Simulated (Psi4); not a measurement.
# GaHClF (SMILES [F][GaH][Cl]) at PBE/6-31G (sweep point 3)

Aim: the vertical ionisation energy of GaHClF at PBE/6-31G (sweep point 3), from 2 runs. 

The calculation is run with Psi4 1.11.

1 further run of the same task is left out (it didn't finish).

**1. The structure to begin with**

GaHClF: 4 atoms, total charge 0, spin state singlet. As SMILES, `[F][GaH][Cl]`. Geometry: relaxed at PBE0-D4/def2-TZVP.

Bond lengths: F1–Ga2 1.744 Å, Ga2–Cl3 2.122 Å, Ga2–H4 1.541 Å. Angles: F1–Ga2–Cl3 113.4°, F1–Ga2–H4 120.8°, Cl3–Ga2–H4 125.8°.

**2. A single-point energy at PBE/6-31G (sweep point 3)**

calc.in

```
memory 1.6 GB

molecule {
  0 1
  F     -1.686800     0.040400     0.266300
  Ga     0.024200     0.133600    -0.059000
  Cl     1.066200    -1.658900     0.391700
  H      0.652000     1.424600    -0.619400
  units angstrom
  symmetry c1
}

set globals {
  puream true
  scf_type pk
  dft_radial_points 99
  dft_spherical_points 590
}

e_tot, wfn = energy("pbe/6-31G", return_wfn=True)
print_variables()
```

Started as:

```
$ psi4 -i calc.in -o calc.out -n 1
```

calc.out:

```text
[...]
  Running in c1 symmetry.
[...]
  Nuclear repulsion =  256.152621511389611
[...]
  Multiplicity = 1
[...]
  Nalpha       = 29
  Nbeta        = 29
[...]
    Number of basis functions: 51
[...]
   @RKS iter   1: -2482.66333955166192   -1.14469e+00   5.90807e-02 DIIS/ADIIS
[...]
   @RKS iter  11: -2484.60306154128421   -2.64845e-09   1.67287e-07 DIIS
[...]
    Orbital Energies [Eh]
    ---------------------
    Doubly Occupied:
       1A   -370.924136     2A   -100.662871     3A    -45.351248
       4A    -40.199207     5A    -40.196171     6A    -40.195487
       7A    -24.245008     8A     -9.181301     9A     -7.003658
      10A     -6.996549    11A     -6.995060    12A     -5.299083
      13A     -3.629621    14A     -3.624627    15A     -3.621677
      16A     -1.047812    17A     -0.783775    18A     -0.742782
      19A     -0.740634    20A     -0.738425    21A     -0.737529
      22A     -0.719460    23A     -0.446890    24A     -0.361143
      25A     -0.358481    26A     -0.336856    27A     -0.307723
      28A     -0.302285    29A     -0.291784
[...]
  @RKS Final Energy: -2484.60306154128421
   => Energetics <=
    Nuclear Repulsion Energy =            256.1526215113896114
    One-Electron Energy =               -3969.5658013310003298
    Two-Electron Energy =                1342.4828343911203774
    DFT Exchange-Correlation Energy =    -113.6727161127936370
    Empirical Dispersion Energy =           0.0000000000000000
    VV10 Nonlocal Energy =                  0.0000000000000000
    Total Energy =                      -2484.6030615412842053
[...]
 Multipole Moments:
 ------------------------------------------------------------------------------------
     Multipole            Electronic (a.u.)      Nuclear  (a.u.)        Total (a.u.)
 ------------------------------------------------------------------------------------
 L = 1.  Multiply by 2.5417464519 to convert [e a0] to [Debye]
 Dipole X            :         -1.1033780            1.5237224            0.4203443
 Dipole Y            :          1.6308388           -0.8657645            0.7650743
 Dipole Z            :         -0.3833607            0.0430825           -0.3402782
 Magnitude           :                                                    0.9369190
[...]
```

It took 3.3 s on 1 thread of AMD EPYC 9R45 (Zen 5), shared host; peak memory 0.48 GiB.

**3. The doublet cation**

input.dat

```
memory 1.6 GB

molecule system {
  1 2
  F     -1.686800     0.040400     0.266300
  Ga     0.024200     0.133600    -0.059000
  Cl     1.066200    -1.658900     0.391700
  H      0.652000     1.424600    -0.619400
  units angstrom
  symmetry c1
}

set {
  basis                6-31G
  reference            uks
  puream               true
  scf_type             pk
  dft_radial_points    99
  dft_spherical_points 590
  maxiter              150
}

e, wfn = energy("pbe", return_wfn=True)
```

Started as:

```
$ psi4 -i input.dat -o output.dat -n 1
```

output.dat:

```text
[...]
  Running in c1 symmetry.
[...]
  Nuclear repulsion =  256.152621511389611
[...]
  Multiplicity = 2
[...]
  Nalpha       = 29
  Nbeta        = 28
[...]
    Number of basis functions: 51
[...]
   @UKS iter   1: -2482.10668307134756   -5.88031e-01   5.96644e-02 ADIIS/DIIS
[...]
   @UKS iter  21: -2484.17974378827603   -2.00544e-09   1.67725e-07 DIIS
[...]
   @S^2 Observed:                7.531570018E-01
[...]
    Orbital Energies [Eh]
    ---------------------
    Alpha Occupied:
       1A   -371.201042     2A   -100.967673     3A    -45.627813
       4A    -40.474671     5A    -40.473358     6A    -40.472593
       7A    -24.518078     8A     -9.484470     9A     -7.310548
      10A     -7.301356    11A     -7.295137    12A     -5.573565
      13A     -3.901251    14A     -3.900195    15A     -3.897356
      16A     -1.314337    17A     -1.073963    18A     -1.018153
      19A     -1.012646    20A     -1.010680    21A     -1.009889
      22A     -0.998700    23A     -0.710344    24A     -0.632758
      25A     -0.624120    26A     -0.589874    27A     -0.586603
      28A     -0.575338    29A     -0.569813
    Alpha Virtual:
[...]
  @UKS Final Energy: -2484.17974378827603
   => Energetics <=
    Nuclear Repulsion Energy =            256.1526215113896114
    One-Electron Energy =               -3953.5369695170143132
    Two-Electron Energy =                1326.5128130397743007
    DFT Exchange-Correlation Energy =    -113.3082088224256125
    Empirical Dispersion Energy =           0.0000000000000000
    VV10 Nonlocal Energy =                  0.0000000000000000
    Total Energy =                      -2484.1797437882760278
[...]
 Multipole Moments:
 ------------------------------------------------------------------------------------
     Multipole            Electronic (a.u.)      Nuclear  (a.u.)        Total (a.u.)
 ------------------------------------------------------------------------------------
 L = 1.  Multiply by 2.5417464519 to convert [e a0] to [Debye]
 Dipole X            :         -0.5896994            1.5237224            0.9340230
 Dipole Y            :          1.3743502           -0.8657645            0.5085857
 Dipole Z            :         -0.3812391            0.0430825           -0.3381566
 Magnitude           :                                                    1.1159786
[...]
```

Wall time 7.2 s (1 thread of AMD EPYC 9R45 (Zen 5), shared host); peak memory 0.48 GiB.

**4. Results**

At PBE/6-31G (sweep point 3):

| quantity | value |
| --- | --- |
| singlet GaHClF: total energy | -2484.60306 Eh |
| singlet GaHClF: dipole moment | 2.38 D |
| singlet GaHClF: HOMO energy | -7.94 eV |
| singlet GaHClF: LUMO energy | -2.41 eV |
| singlet GaHClF: HOMO–LUMO gap | 5.53 eV |
| doublet cation: total energy | -2484.17974 Eh |
| doublet cation: HOMO energy (highest over α and β) | -15.19 eV |
| doublet cation: LUMO energy (lowest over α and β) | -14.97 eV |
| doublet cation: ⟨S²⟩ | 0.753 |
| vertical ionisation energy (to the doublet cation) | 11.519 eV |

The vertical ionisation energy comes to 11.52 eV (1111 kJ/mol). The negative HOMO energy of the first species, 7.94 eV, lies 3.58 eV below that difference.
